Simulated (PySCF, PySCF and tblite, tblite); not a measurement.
# C7H11NO: conformers and averaged spectra, part 3 of 4

PySCF and tblite. Atoms count from 0. The steps go on from the part before.

## (10) Couplings, conformer 1: B3LYP/pcSseg-1+pcJ-1

The job: settings as JSON, then the geometry in Å.

```
{"job": {"xc": "B3LYP", "basis": {"default": "pcSseg-1", "H": "pcJ-1"}, "nuclei": ["H", "F", "P", "Si", "B"], "kind": "j"}, "charge": 0, "multiplicity": 1}
C     -3.272897     2.018197    -0.705911
N     -2.527062     1.126560    -0.677699
C     -1.614852     0.069850    -0.621237
C     -1.567586    -0.601325     0.756050
C     -0.253779    -1.375431     0.710143
C      0.712285    -0.509897    -0.121396
O      1.652016     0.070196     0.756995
C      2.737626     0.688338     0.116465
C     -0.169467     0.541664    -0.832317
H     -1.895749    -0.661443    -1.389881
H     -2.430079    -1.240072     0.939359
H     -1.529552     0.169744     1.526729
H      0.165576    -1.537804     1.700422
H     -0.399110    -2.341414     0.226786
H      1.250802    -1.124361    -0.860693
H      2.422570     1.541151    -0.495589
H      3.400611     1.038016     0.905266
H      3.275514    -0.023421    -0.523059
H     -0.036764     1.504014    -0.333169
H      0.074750     0.658117    -1.887294
```

Standard output:

```text
coarse grid: 16576 points
cycle   1  E = -403.0833692174  dE =  1.163e+00  |g| = 6.739e-01  |ddm| = 3.580e+00
cycle   2  E = -402.9792951243  dE =  1.041e-01  |g| = 1.007e+00  |ddm| = 1.617e+00
cycle   3  E = -403.1720270871  dE = -1.927e-01  |g| = 1.309e-01  |ddm| = 1.119e+00
cycle   4  E = -403.1747101589  dE = -2.683e-03  |g| = 5.418e-02  |ddm| = 1.160e-01
cycle   5  E = -403.1752111680  dE = -5.010e-04  |g| = 2.662e-02  |ddm| = 5.131e-02
cycle   6  E = -403.1753548004  dE = -1.436e-04  |g| = 8.531e-03  |ddm| = 2.239e-02
cycle   7  E = -403.1753692708  dE = -1.447e-05  |g| = 1.400e-03  |ddm| = 5.873e-03
cycle   8  E = -403.1753697101  dE = -4.392e-07  |g| = 3.291e-04  |ddm| = 1.499e-03
final grid: 159752 points
cycle   9  E = -403.2602384103  dE = -6.514e-05  |g| = 7.065e-03  |ddm| = 3.267e-02
cycle  10  E = -403.2602297664  dE =  8.644e-06  |g| = 9.625e-03  |ddm| = 1.208e-02
cycle  11  E = -403.2602493942  dE = -1.963e-05  |g| = 1.535e-03  |ddm| = 7.198e-03
cycle  12  E = -403.2602498542  dE = -4.600e-07  |g| = 5.065e-04  |ddm| = 1.503e-03
cycle  13  E = -403.2602498963  dE = -4.212e-08  |g| = 2.369e-04  |ddm| = 4.157e-04
cycle  14  E = -403.2602499069  dE = -1.058e-08  |g| = 5.077e-05  |ddm| = 1.809e-04
cycle  15  E = -403.2602499075  dE = -5.463e-10  |g| = 1.136e-05  |ddm| = 5.905e-05
converged SCF energy = -403.2602499075

Indirect spin-spin couplings (Hz)
  i      j    bonds     total        FC       PSO       DSO        SD
  9 H   10 H    3      6.537     6.505    -0.157     0.189         -
  9 H   11 H    3     12.081    12.449     2.201    -2.569         -
  9 H   12 H    4     -0.811    -0.582     1.467    -1.696         -
  9 H   16 H    6     -0.167     0.001     0.955    -1.122         -
  9 H   18 H    3     11.601    11.934     2.066    -2.398         -
  9 H   19 H    3      8.385     8.309    -0.371     0.447         -
 10 H   11 H    2    -12.713   -12.712     1.996    -1.997         -
 10 H   12 H    3      0.449     0.620     0.847    -1.018         -
 10 H   13 H    3      8.137     8.121    -0.189     0.205         -
 10 H   15 H    6     -0.179    -0.017     0.913    -1.075         -
 10 H   18 H    4     -0.724    -0.481     1.446    -1.688         -
 10 H   19 H    4      1.150     1.390     1.565    -1.805         -
 11 H   12 H    3      9.388     9.338    -0.363     0.413         -
 11 H   13 H    3     14.095    14.455     2.155    -2.516         -
 11 H   14 H    4     -0.825    -0.538     1.547    -1.834         -
 11 H   19 H    4     -0.560    -0.303     1.501    -1.758         -
 12 H   13 H    2    -14.739   -14.735     2.039    -2.042         -
 12 H   14 H    3      0.929     1.149     1.176    -1.396         -
 12 H   15 H    5     -0.270    -0.052     1.079    -1.298         -
 12 H   16 H    5     -0.161    -0.033     0.514    -0.643         -
 12 H   17 H    5     -0.240    -0.082     0.620    -0.778         -
 12 H   18 H    4      0.778     0.971     0.812    -1.005         -
 12 H   19 H    4     -0.859    -0.575     1.675    -1.959         -
 13 H   14 H    3     10.013     9.882    -0.795     0.926         -
 13 H   15 H    5     -0.320    -0.126     1.059    -1.253         -
 13 H   16 H    5     -0.217    -0.020     1.063    -1.260         -
 13 H   17 H    5     -0.217    -0.113     0.449    -0.553         -
 13 H   18 H    4     -0.775    -0.491     1.615    -1.898         -
 13 H   19 H    4     -0.174     0.001     0.765    -0.939         -
 14 H   15 H    4      0.769     0.867     0.213    -0.311         -
 14 H   16 H    4     -0.588    -0.280     1.422    -1.730         -
 14 H   17 H    4      0.594     0.291    -1.713     2.017         -
 14 H   18 H    3      5.385     5.680     1.703    -1.998         -
 14 H   19 H    3      8.110     7.988    -0.702     0.824         -
 15 H   16 H    2    -11.881   -11.634     2.260    -2.506         -
 15 H   17 H    2     -8.639    -8.454     2.116    -2.301         -
 15 H   19 H    5      0.599     0.430    -1.057     1.227         -
 16 H   17 H    2    -12.274   -12.006     2.291    -2.559         -
 17 H   18 H    5     -0.238    -0.083     0.671    -0.826         -
 18 H   19 H    2    -13.877   -13.947     1.764    -1.694         -
```

It took 2.1 min on 1 thread of Arm Neoverse N1, shared host; peak memory 1.3 GiB.

This run: HOMO -7.32 eV, LUMO 0.41 eV; dipole 4.12 D.

## (11) Couplings, conformer 2: B3LYP/pcSseg-1+pcJ-1

The job: settings as JSON, then the geometry in Å.

```
{"job": {"xc": "B3LYP", "basis": {"default": "pcSseg-1", "H": "pcJ-1"}, "nuclei": ["H", "F", "P", "Si", "B"], "kind": "j"}, "charge": 0, "multiplicity": 1}
C     -2.522499     2.561631     0.163948
N     -2.225110     1.468334    -0.095605
C     -1.851676     0.150137    -0.393718
C     -1.486697    -0.598004     0.898277
C     -0.011660    -0.272690     1.095037
C      0.568928    -0.357915    -0.328124
O      1.695677     0.457687    -0.548225
C      2.865002     0.015333     0.091368
C     -0.568220     0.126334    -1.246103
H     -2.697094    -0.316021    -0.911629
H     -1.621873    -1.669881     0.746049
H     -2.104052    -0.282114     1.738620
H      0.103303     0.751029     1.456052
H      0.475137    -0.952787     1.791990
H      0.828207    -1.406064    -0.555414
H      2.778950     0.068932     1.182236
H      3.105677    -1.016566    -0.194533
H      3.663333     0.677113    -0.238477
H     -0.317775     1.127641    -1.597071
H     -0.682705    -0.521450    -2.112835
```

Standard output:

```text
coarse grid: 16576 points
cycle   1  E = -403.0830348875  dE =  1.162e+00  |g| = 6.694e-01  |ddm| = 3.576e+00
cycle   2  E = -402.9871422356  dE =  9.589e-02  |g| = 9.845e-01  |ddm| = 1.654e+00
cycle   3  E = -403.1711473369  dE = -1.840e-01  |g| = 1.300e-01  |ddm| = 1.136e+00
cycle   4  E = -403.1737523020  dE = -2.605e-03  |g| = 5.435e-02  |ddm| = 1.187e-01
cycle   5  E = -403.1742874411  dE = -5.351e-04  |g| = 2.419e-02  |ddm| = 5.307e-02
cycle   6  E = -403.1743995308  dE = -1.121e-04  |g| = 9.126e-03  |ddm| = 2.090e-02
cycle   7  E = -403.1744163443  dE = -1.681e-05  |g| = 1.325e-03  |ddm| = 6.243e-03
cycle   8  E = -403.1744167335  dE = -3.893e-07  |g| = 3.185e-04  |ddm| = 1.377e-03
final grid: 159752 points
cycle   9  E = -403.2595993219  dE = -6.603e-05  |g| = 7.357e-03  |ddm| = 3.570e-02
cycle  10  E = -403.2595883502  dE =  1.097e-05  |g| = 1.043e-02  |ddm| = 1.299e-02
cycle  11  E = -403.2596110029  dE = -2.265e-05  |g| = 1.608e-03  |ddm| = 8.176e-03
cycle  12  E = -403.2596114995  dE = -4.966e-07  |g| = 5.266e-04  |ddm| = 1.550e-03
cycle  13  E = -403.2596115446  dE = -4.512e-08  |g| = 2.484e-04  |ddm| = 4.291e-04
cycle  14  E = -403.2596115565  dE = -1.187e-08  |g| = 4.907e-05  |ddm| = 2.023e-04
cycle  15  E = -403.2596115570  dE = -5.011e-10  |g| = 1.094e-05  |ddm| = 5.749e-05
converged SCF energy = -403.2596115570

Indirect spin-spin couplings (Hz)
  i      j    bonds     total        FC       PSO       DSO        SD
  9 H   10 H    3      7.552     7.479    -0.382     0.455         -
  9 H   11 H    3      0.448     0.603     0.811    -0.966         -
  9 H   12 H    4     -0.922    -0.652     1.552    -1.822         -
  9 H   13 H    4      0.460     0.683     1.499    -1.722         -
  9 H   14 H    4     -0.178    -0.058     0.641    -0.760         -
  9 H   15 H    6     -0.177    -0.026     0.881    -1.032         -
  9 H   18 H    3      1.972     2.195     1.301    -1.523         -
  9 H   19 H    3      9.731     9.619    -0.594     0.706         -
 10 H   11 H    2    -13.748   -13.728     2.046    -2.066         -
 10 H   12 H    3     15.073    15.438     2.176    -2.541         -
 10 H   13 H    3      6.826     6.825    -0.100     0.101         -
 10 H   17 H    6     -0.163     0.003     0.899    -1.065         -
 10 H   18 H    4     -0.444    -0.177     1.594    -1.861         -
 11 H   12 H    3      7.389     7.367    -0.228     0.250         -
 11 H   13 H    3      0.633     0.767     0.631    -0.766         -
 11 H   14 H    4     -0.999    -0.782     1.377    -1.594         -
 11 H   18 H    4      2.116     2.363     1.373    -1.620         -
 11 H   19 H    4     -0.785    -0.526     1.595    -1.854         -
 12 H   13 H    2    -12.307   -12.347     1.881    -1.840         -
 12 H   14 H    3      9.503     9.856     2.014    -2.367         -
 12 H   16 H    5     -0.222    -0.038     0.848    -1.032         -
 12 H   19 H    4     -0.745    -0.464     1.599    -1.879         -
 13 H   14 H    3      6.836     6.763    -0.466     0.539         -
 13 H   15 H    5      0.497     0.225    -1.622     1.893         -
 13 H   18 H    4     -0.948    -0.672     1.573    -1.849         -
 13 H   19 H    4      0.336     0.571     1.352    -1.587         -
 14 H   15 H    4      0.641     0.766     0.346    -0.471         -
 14 H   16 H    4      0.493     0.188    -1.724     2.029         -
 14 H   17 H    4     -0.590    -0.288     1.372    -1.673         -
 14 H   18 H    3      6.622     6.925     1.746    -2.049         -
 14 H   19 H    3     11.089    10.961    -0.755     0.882         -
 15 H   16 H    2     -8.541    -8.351     2.131    -2.321         -
 15 H   17 H    2    -11.756   -11.508     2.273    -2.521         -
 15 H   18 H    5     -0.227    -0.047     0.838    -1.018         -
 15 H   19 H    5     -0.189     0.017     1.105    -1.310         -
 16 H   17 H    2    -12.423   -12.154     2.287    -2.557         -
 16 H   18 H    5     -0.296    -0.112     0.902    -1.085         -
 17 H   18 H    5     -0.188    -0.074     0.507    -0.621         -
 17 H   19 H    5     -0.208    -0.037     0.870    -1.042         -
 18 H   19 H    2    -16.107   -16.145     1.830    -1.792         -
```

Wall time 2 min (1 thread of Arm Neoverse N1, shared host); peak memory 1.2 GiB.

In short: HOMO -7.26 eV, LUMO 0.28 eV; dipole 4.75 D.

## (12) Couplings, conformer 3: B3LYP/pcSseg-1+pcJ-1

The job: settings as JSON, then the geometry in Å.

```
{"job": {"xc": "B3LYP", "basis": {"default": "pcSseg-1", "H": "pcJ-1"}, "nuclei": ["H", "F", "P", "Si", "B"], "kind": "j"}, "charge": 0, "multiplicity": 1}
C     -3.657585     1.568620     0.724785
N     -2.841341     0.871195     0.278612
C     -1.844330     0.043237    -0.242820
C     -1.120038    -0.765296     0.839526
C      0.155242    -1.205472     0.129705
C      0.565192     0.006683    -0.736163
O      1.529055     0.831217    -0.112498
C      2.850642     0.372364    -0.217362
C     -0.714842     0.844286    -0.908252
H     -2.314341    -0.634098    -0.967493
H     -1.714689    -1.600500     1.206817
H     -0.878985    -0.106023     1.674728
H      0.941579    -1.472990     0.832933
H     -0.045178    -2.065722    -0.510470
H      0.960345    -0.329570    -1.707027
H      2.995864    -0.592263     0.282777
H      3.151351     0.269841    -1.267974
H      3.473563     1.122460     0.265612
H     -0.567478     1.784089    -0.374017
H     -0.929174     1.068623    -1.951140
```

Standard output:

```text
coarse grid: 16576 points
cycle   1  E = -403.0831092796  dE =  1.165e+00  |g| = 6.746e-01  |ddm| = 3.574e+00
cycle   2  E = -402.9764117506  dE =  1.067e-01  |g| = 1.014e+00  |ddm| = 1.660e+00
cycle   3  E = -403.1722267220  dE = -1.958e-01  |g| = 1.307e-01  |ddm| = 1.156e+00
cycle   4  E = -403.1749361434  dE = -2.709e-03  |g| = 5.183e-02  |ddm| = 1.186e-01
cycle   5  E = -403.1754149204  dE = -4.788e-04  |g| = 2.370e-02  |ddm| = 4.902e-02
cycle   6  E = -403.1755248121  dE = -1.099e-04  |g| = 9.140e-03  |ddm| = 2.130e-02
cycle   7  E = -403.1755415586  dE = -1.675e-05  |g| = 1.472e-03  |ddm| = 6.177e-03
cycle   8  E = -403.1755420432  dE = -4.845e-07  |g| = 3.280e-04  |ddm| = 1.561e-03
final grid: 159752 points
cycle   9  E = -403.2605602407  dE = -6.907e-05  |g| = 6.889e-03  |ddm| = 3.499e-02
cycle  10  E = -403.2605528686  dE =  7.372e-06  |g| = 9.138e-03  |ddm| = 1.171e-02
cycle  11  E = -403.2605707679  dE = -1.790e-05  |g| = 1.438e-03  |ddm| = 6.864e-03
cycle  12  E = -403.2605711666  dE = -3.988e-07  |g| = 4.866e-04  |ddm| = 1.462e-03
cycle  13  E = -403.2605712044  dE = -3.779e-08  |g| = 2.402e-04  |ddm| = 4.063e-04
cycle  14  E = -403.2605712154  dE = -1.094e-08  |g| = 5.101e-05  |ddm| = 1.827e-04
cycle  15  E = -403.2605712159  dE = -5.556e-10  |g| = 1.105e-05  |ddm| = 5.805e-05
converged SCF energy = -403.2605712159

Indirect spin-spin couplings (Hz)
  i      j    bonds     total        FC       PSO       DSO        SD
  9 H   10 H    3      6.619     6.586    -0.175     0.208         -
  9 H   11 H    3     12.039    12.404     2.193    -2.557         -
  9 H   12 H    4     -0.797    -0.576     1.414    -1.635         -
  9 H   14 H    4     -0.174    -0.141     0.089    -0.122         -
  9 H   17 H    6     -0.186    -0.023     0.932    -1.095         -
  9 H   18 H    3     11.196    11.518     2.051    -2.373         -
  9 H   19 H    3      9.368     9.282    -0.419     0.505         -
 10 H   11 H    2    -12.599   -12.598     1.987    -1.988         -
 10 H   12 H    3      0.525     0.672     0.697    -0.844         -
 10 H   13 H    3      7.431     7.429    -0.124     0.126         -
 10 H   14 H    4      0.566     0.781     1.359    -1.574         -
 10 H   16 H    6     -0.168    -0.013     0.913    -1.069         -
 10 H   17 H    6     -0.172    -0.013     0.864    -1.023         -
 10 H   18 H    4     -0.810    -0.562     1.484    -1.732         -
 10 H   19 H    4      1.028     1.266     1.551    -1.789         -
 11 H   12 H    3      8.099     8.053    -0.323     0.369         -
 11 H   13 H    3     14.547    14.911     2.175    -2.540         -
 11 H   14 H    4     -0.826    -0.540     1.537    -1.823         -
 11 H   19 H    4     -0.581    -0.320     1.546    -1.807         -
 12 H   13 H    2    -14.362   -14.394     1.976    -1.944         -
 12 H   14 H    3      0.228     0.418     0.979    -1.169         -
 12 H   16 H    5     -0.212    -0.099     0.394    -0.506         -
 12 H   17 H    5     -0.184    -0.054     0.461    -0.591         -
 12 H   18 H    4      1.107     1.330     1.016    -1.240         -
 12 H   19 H    4     -0.923    -0.644     1.654    -1.934         -
 13 H   14 H    3      7.620     7.484    -0.737     0.874         -
 13 H   18 H    4     -0.600    -0.315     1.623    -1.908         -
 14 H   15 H    4      0.687     0.750     0.017    -0.080         -
 14 H   16 H    4      0.413     0.102    -1.734     2.046         -
 14 H   17 H    4     -0.548    -0.239     1.453    -1.761         -
 14 H   18 H    3      4.339     4.622     1.600    -1.884         -
 14 H   19 H    3      9.072     8.962    -0.699     0.810         -
 15 H   16 H    2     -8.716    -8.529     2.130    -2.317         -
 15 H   17 H    2    -11.991   -11.740     2.264    -2.514         -
 15 H   18 H    5     -0.299    -0.096     0.996    -1.199         -
 15 H   19 H    5     -0.243    -0.050     1.049    -1.242         -
 16 H   17 H    2    -12.312   -12.043     2.300    -2.569         -
 16 H   18 H    5     -0.282    -0.118     0.690    -0.854         -
 17 H   19 H    5     -0.236    -0.059     0.916    -1.093         -
 18 H   19 H    2    -15.304   -15.351     1.817    -1.770         -
```

Wall time 2 min (1 thread of Arm Neoverse N1, shared host); peak memory 1.2 GiB.

In short: HOMO -7.34 eV, LUMO 0.42 eV; dipole 5.10 D.

## (13) Couplings, conformer 4: B3LYP/pcSseg-1+pcJ-1

The job: settings as JSON, then the geometry in Å.

```
{"job": {"xc": "B3LYP", "basis": {"default": "pcSseg-1", "H": "pcJ-1"}, "nuclei": ["H", "F", "P", "Si", "B"], "kind": "j"}, "charge": 0, "multiplicity": 1}
C     -3.320747    -0.853481    -1.393496
N     -2.517620    -0.761433    -0.558115
C     -1.541488    -0.635218     0.440123
C     -1.451669     0.826276     0.920047
C     -0.332356     1.426103     0.079797
C      0.703902     0.302799     0.008298
O      1.568508     0.525799    -1.078183
C      2.692282    -0.316492    -1.105749
C     -0.145512    -0.981753    -0.119282
H     -1.830364    -1.306825     1.256628
H     -1.182453     0.844708     1.977179
H     -2.399375     1.348061     0.792778
H     -0.675626     1.635423    -0.933603
H      0.077912     2.338990     0.505133
H      1.288718     0.268008     0.943352
H      3.305167     0.017076    -1.940738
H      3.269547    -0.236715    -0.175716
H      2.413273    -1.365261    -1.258372
H     -0.224853    -1.242706    -1.176495
H      0.297607    -1.822681     0.412378
```

Standard output:

```text
coarse grid: 16576 points
cycle   1  E = -403.0837930284  dE =  1.162e+00  |g| = 6.695e-01  |ddm| = 3.566e+00
cycle   2  E = -402.9866744698  dE =  9.712e-02  |g| = 9.871e-01  |ddm| = 1.781e+00
cycle   3  E = -403.1718082859  dE = -1.851e-01  |g| = 1.325e-01  |ddm| = 1.242e+00
cycle   4  E = -403.1744988738  dE = -2.691e-03  |g| = 5.691e-02  |ddm| = 1.234e-01
cycle   5  E = -403.1750639699  dE = -5.651e-04  |g| = 2.718e-02  |ddm| = 5.557e-02
cycle   6  E = -403.1752112679  dE = -1.473e-04  |g| = 8.523e-03  |ddm| = 2.219e-02
cycle   7  E = -403.1752257897  dE = -1.452e-05  |g| = 1.300e-03  |ddm| = 6.092e-03
cycle   8  E = -403.1752261639  dE = -3.742e-07  |g| = 3.294e-04  |ddm| = 1.358e-03
final grid: 159752 points
cycle   9  E = -403.2593417723  dE = -6.446e-05  |g| = 7.287e-03  |ddm| = 3.079e-02
cycle  10  E = -403.2593314010  dE =  1.037e-05  |g| = 1.032e-02  |ddm| = 1.269e-02
cycle  11  E = -403.2593528555  dE = -2.145e-05  |g| = 1.654e-03  |ddm| = 8.076e-03
cycle  12  E = -403.2593533966  dE = -5.411e-07  |g| = 5.005e-04  |ddm| = 1.622e-03
cycle  13  E = -403.2593534354  dE = -3.888e-08  |g| = 2.570e-04  |ddm| = 4.232e-04
cycle  14  E = -403.2593534482  dE = -1.271e-08  |g| = 4.414e-05  |ddm| = 2.074e-04
cycle  15  E = -403.2593534486  dE = -4.334e-10  |g| = 9.294e-06  |ddm| = 5.426e-05
converged SCF energy = -403.2593534486

Indirect spin-spin couplings (Hz)
  i      j    bonds     total        FC       PSO       DSO        SD
  9 H   10 H    3      9.045     8.946    -0.525     0.624         -
  9 H   11 H    3      0.441     0.622     0.964    -1.145         -
  9 H   12 H    4     -0.923    -0.651     1.580    -1.851         -
  9 H   13 H    4      0.474     0.693     1.458    -1.677         -
  9 H   18 H    3      3.819     4.072     1.495    -1.748         -
  9 H   19 H    3     10.469    10.342    -0.662     0.789         -
 10 H   11 H    2    -14.066   -14.047     2.040    -2.060         -
 10 H   12 H    3     15.281    15.647     2.197    -2.563         -
 10 H   13 H    3      7.011     7.015    -0.087     0.083         -
 10 H   18 H    4     -0.617    -0.351     1.604    -1.871         -
 10 H   19 H    4     -0.155    -0.044     0.340    -0.450         -
 11 H   12 H    3      7.943     7.922    -0.199     0.220         -
 11 H   13 H    3      0.517     0.666     0.714    -0.863         -
 11 H   14 H    4     -0.857    -0.638     1.381    -1.600         -
 11 H   17 H    6     -0.178    -0.027     0.864    -1.014         -
 11 H   18 H    4      1.261     1.489     1.173    -1.401         -
 11 H   19 H    4     -0.848    -0.588     1.627    -1.887         -
 12 H   13 H    2    -13.141   -13.164     1.937    -1.914         -
 12 H   14 H    3     10.669    11.053     2.088    -2.472         -
 12 H   15 H    5     -0.216    -0.080     0.635    -0.772         -
 12 H   16 H    5     -0.185     0.021     1.037    -1.243         -
 12 H   17 H    5     -0.193    -0.025     0.738    -0.906         -
 12 H   19 H    4     -0.623    -0.347     1.554    -1.831         -
 13 H   14 H    3      6.643     6.595    -0.324     0.372         -
 13 H   15 H    5     -0.196    -0.035     0.739    -0.899         -
 13 H   18 H    4     -0.878    -0.615     1.515    -1.778         -
 13 H   19 H    4      0.651     0.894     1.471    -1.714         -
 14 H   15 H    4     -0.567    -0.264     1.385    -1.688         -
 14 H   16 H    4      0.443     0.134    -1.746     2.056         -
 14 H   17 H    4      0.563     0.673     0.247    -0.356         -
 14 H   18 H    3      8.025     8.339     1.858    -2.173         -
 14 H   19 H    3      9.268     9.146    -0.677     0.799         -
 15 H   16 H    2    -12.391   -12.122     2.291    -2.560         -
 15 H   17 H    2    -11.776   -11.526     2.271    -2.521         -
 16 H   17 H    2     -8.535    -8.345     2.127    -2.317         -
 16 H   18 H    5     -0.215    -0.049     0.762    -0.929         -
 17 H   18 H    5      0.152    -0.117    -1.554     1.823         -
 17 H   19 H    5      0.570     0.348    -1.358     1.579         -
 18 H   19 H    2    -14.772   -14.832     1.768    -1.708         -
```

It took 2.1 min on 1 thread of Arm Neoverse N1, shared host; peak memory 1.2 GiB.

Key values: HOMO -7.31 eV, LUMO 0.25 eV; dipole 4.59 D.

[end of part 3 of 4]
